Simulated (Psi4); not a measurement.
# CHClFNSi (SMILES FC1=N[SiH]1Cl) at HF/6-31G(d) (spherical functions)

Aim: the vertical singlet–triplet gap of CHClFNSi at HF/6-31G* (spherical functions), from 2 runs. 

The results are computed with Psi4 1.11.

2 further runs of the same task are left out: 2 set aside as unsound or not needed.

## Step 1: The system as given

CHClFNSi: 6 atoms, total charge 0, spin state singlet. SMILES: `FC1=N[SiH]1Cl`. Geometry: relaxed at PBE0-D4/def2-TZVP.

Bond lengths: F1–C2 1.310 Å, C2–N3 1.270 Å, C2–Si4 1.756 Å, N3–Si4 1.774 Å, Si4–Cl5 2.023 Å, Si4–H6 1.469 Å. Angles: F1–C2–N3 128.1°, F1–C2–Si4 162.2°, N3–C2–Si4 69.7°, C2–N3–Si4 68.1°, C2–Si4–N3 42.2°, C2–Si4–Cl5 123.2°, N3–Si4–Cl5 119.8°, C2–Si4–H6 125.2°, N3–Si4–H6 120.9°, Cl5–Si4–H6 109.4°.

## Step 2: Energy and gradient at HF/6-31G(d) (spherical functions)

Input file job.in:

```
memory 2.2 GB

molecule {
  F      0.158300    -2.281300    -0.638700
  C      0.216600    -1.043700    -0.212100
  N      1.240300    -0.391700     0.161000
  Si    -0.233900     0.593200     0.234800
  Cl    -0.525700     2.070200    -1.116500
  H     -0.813600     0.989400     1.525400
  symmetry c1
}

set basis 6-31G*
set puream true
set e_convergence 1e-09
set d_convergence 1e-08
set scf_type pk

energy_value, wavefunction = gradient("hf", return_wfn=True)
oeprop(wavefunction, "QUADRUPOLE", "MULLIKEN_CHARGES", "LOWDIN_CHARGES")
print_variables()
```

Command:

```console
$ psi4 -i job.in -o job.out -n 1
```

job.out:

```text
[...]
  Running in c1 symmetry.
[...]
  Nuclear repulsion =  257.916144657430209
[...]
  Multiplicity = 1
[...]
  Nalpha       = 27
  Nbeta        = 27
[...]
    Number of basis functions: 80
[...]
   @RHF iter   1:  -940.61859345680978   -3.18800e-01   5.58796e-03 ADIIS/DIIS
[...]
   @RHF iter  13:  -940.71859444851100   -3.29692e-12   6.59495e-09 DIIS
[...]
    Orbital Energies [Eh]
    ---------------------
    Doubly Occupied:
       1A   -104.841764     2A    -68.863476     3A    -26.342296
       4A    -15.592030     5A    -11.380570     6A    -10.583987
       7A     -8.052086     8A     -8.049456     9A     -8.049315
      10A     -6.219366    11A     -4.326253    12A     -4.325553
      13A     -4.324547    14A     -1.664641    15A     -1.274085
      16A     -1.134078    17A     -0.848779    18A     -0.774956
      19A     -0.721717    20A     -0.692058    21A     -0.652888
      22A     -0.579080    23A     -0.556173    24A     -0.512676
      25A     -0.488604    26A     -0.467089    27A     -0.400911
[...]
  @RHF Final Energy:  -940.71859444851100
   => Energetics <=
    Nuclear Repulsion Energy =            257.9161446574302090
    One-Electron Energy =               -1813.8326090010084499
    Two-Electron Energy =                 615.1978698950673561
    Total Energy =                       -940.7185944485109985
[...]
  -Total Gradient:
     Atom            X                  Y                   Z
    ------   -----------------  -----------------  -----------------
       1        0.000173028859    -0.009128544586    -0.003273538393
       2       -0.015677255628    -0.004819683734    -0.003377812788
       3        0.025124570915     0.005602436769     0.005714899308
       4       -0.010076712042     0.009417347114    -0.007745603311
       5        0.001613133541    -0.002726668129     0.002576521202
       6       -0.001156765647     0.001655112575     0.006105533970
[...]
 Multipole Moments:
 ------------------------------------------------------------------------------------
     Multipole            Electronic (a.u.)      Nuclear  (a.u.)        Total (a.u.)
 ------------------------------------------------------------------------------------
 L = 1.  Multiply by 2.5417464519 to convert [e a0] to [Debye]
 Dipole X            :         -0.4066496           -0.4624778           -0.8691275
 Dipole Y            :         -1.0225675            1.4357175            0.4131500
 Dipole Z            :         -2.2196671            2.7001277            0.4804606
 Magnitude           :                                                    1.0756011
 L = 2.  Multiply by 1.3450342976 to convert [e a0^2] to [Debye ang]
 Quadrupole XX       :        -95.1629613           61.9723353          -33.1906260
 Quadrupole XY       :        104.5151208         -102.8867606            1.6283602
[...]
  Mulliken Charges: (a.u.)
   Center  Symbol    Alpha    Beta     Spin     Total
       1     F     4.68574  4.68574  0.00000 -0.37148
       2     C     2.76199  2.76199  0.00000  0.47601
       3     N     3.75798  3.75798  0.00000 -0.51597
       4    SI     6.61146  6.61146  0.00000  0.77709
       5    CL     8.64138  8.64138  0.00000 -0.28276
       6     H     0.54144  0.54144  0.00000 -0.08289
   Total alpha = 27.00000, Total beta = 27.00000, Total charge = -0.00000
  Lowdin Charges: (a.u.)
   Center  Symbol    Alpha    Beta     Spin     Total
[...]
```

Run time: 13 s. Hardware: 1 thread of Intel Xeon Platinum 8259CL at 2.50GHz (Skylake/Cascade Lake), shared host; peak memory 0.26 GiB.

## Step 3: The triplet at the same level

Input file input.dat:

```
memory 2.2 GB

molecule {
  0 3
  F
  C 1 r2
  N 2 r3 1 a3
  Si 2 r4 3 a4 1 d4
  Cl 4 r5 2 a5 3 d5
  H 4 r6 2 a6 3 d6

  r2 = 1.310359
  r3 = 1.269752
  a3 = 128.06143
  r4 = 1.755594
  a4 = 69.71529
  d4 = -178.74288
  r5 = 2.023039
  a5 = 123.20994
  d5 = 99.35372
  r6 = 1.469243
  a6 = 125.1896
  d6 = -99.10552
  units angstrom
  symmetry c1
}

set {
  reference     uhf
  puream        true
  e_convergence 1e-09
  d_convergence 1e-08
  scf_type      pk
  maxiter       100
}

e_tot, wfn = gradient('scf/6-31G*', return_wfn=True)
oeprop(wfn, 'QUADRUPOLE', 'MAYER_INDICES', 'DIPOLE')
```

Command:

```console
$ psi4 -n 1 input.dat output.dat
```

output.dat, cut to the lines that bear on the results:

```text
[...]
  Running in c1 symmetry.
[...]
  Nuclear repulsion =  257.916157043417343
[...]
  Multiplicity = 3
[...]
  Nalpha       = 28
  Nbeta        = 26
[...]
    Number of basis functions: 80
[...]
   @UHF iter   1:  -940.45360679789758   -1.53814e-01   5.40047e-03 ADIIS/DIIS
[...]
   @UHF iter  23:  -940.57640612862701   -7.04858e-12   6.94641e-09 DIIS
[...]
   @S^2 Observed:                2.039824212E+00
[...]
  @UHF Final Energy:  -940.57640612862701
   => Energetics <=
    Nuclear Repulsion Energy =            257.9161570434173427
    One-Electron Energy =               -1813.8984077045356571
    Two-Electron Energy =                 615.4058445324913009
    Total Energy =                       -940.5764061286270135
  UHF NO Occupations:
  HONO-2 :   26  A 1.9908991
  HONO-1 :   27  A 1.0000000
[...]
  -Total Gradient:
     Atom            X                  Y                   Z
    ------   -----------------  -----------------  -----------------
       1       -0.000402568622    -0.012015569143     0.014503564638
       2        0.001583410065    -0.074910451071     0.084627155613
       3       -0.000488079016     0.077392835405    -0.094823863930
       4        0.006082977745     0.010435307343    -0.002469777925
       5       -0.000367337998    -0.001541454698    -0.002890959502
       6       -0.006408402175     0.000639332159     0.001053881096
[...]
 Multipole Moments:
 ------------------------------------------------------------------------------------
     Multipole            Electronic (a.u.)      Nuclear  (a.u.)        Total (a.u.)
 ------------------------------------------------------------------------------------
 L = 1.  Multiply by 2.5417464519 to convert [e a0] to [Debye]
 Dipole X            :          1.7395335           -2.1430174           -0.4034839
 Dipole Y            :          0.3692459            0.2635136            0.6327595
 Dipole Z            :         -1.4021472            2.2144746            0.8123274
 Magnitude           :                                                    1.1059203
 L = 2.  Multiply by 1.3450342976 to convert [e a0^2] to [Debye ang]
 Quadrupole XX       :       -162.9682697          131.7158523          -31.2524174
 Quadrupole XY       :        -76.3027683           75.0391700           -1.2635982
[...]
```

Run time: 11 s. Hardware: 1 thread of Intel Xeon Platinum 8259CL at 2.50GHz (Skylake/Cascade Lake), shared host; peak memory 0.27 GiB.

## Step 4: Outcome

Level: HF/6-31G* (spherical functions).

| quantity | value |
| --- | --- |
| singlet: total energy | -940.71859 Eh |
| singlet: dipole moment | 2.73 D |
| singlet: HOMO energy | -10.91 eV |
| singlet: LUMO energy | 2.59 eV |
| singlet: HOMO–LUMO gap | 13.50 eV |
| singlet: largest force on an atom | 1.356 eV/Å |
| triplet: total energy | -940.57641 Eh |
| triplet: dipole moment | 2.81 D |
| triplet: HOMO energy (highest over α and β) | -6.89 eV |
| triplet: LUMO energy (lowest over α and β) | -0.08 eV |
| triplet: ⟨S²⟩ | 2.040 |
| triplet: largest force on an atom | 6.294 eV/Å |
| vertical energy of the triplet above the singlet | 3.869 eV |

In words: At this shape the triplet lies 3.87 eV (89 kcal/mol) above the singlet. The largest force (singlet) is 1.36 eV/Å: the shape isn't a stationary point for this species at this level. Mulliken charges (singlet) run from -0.52 on N3 to +0.78 on Si4.
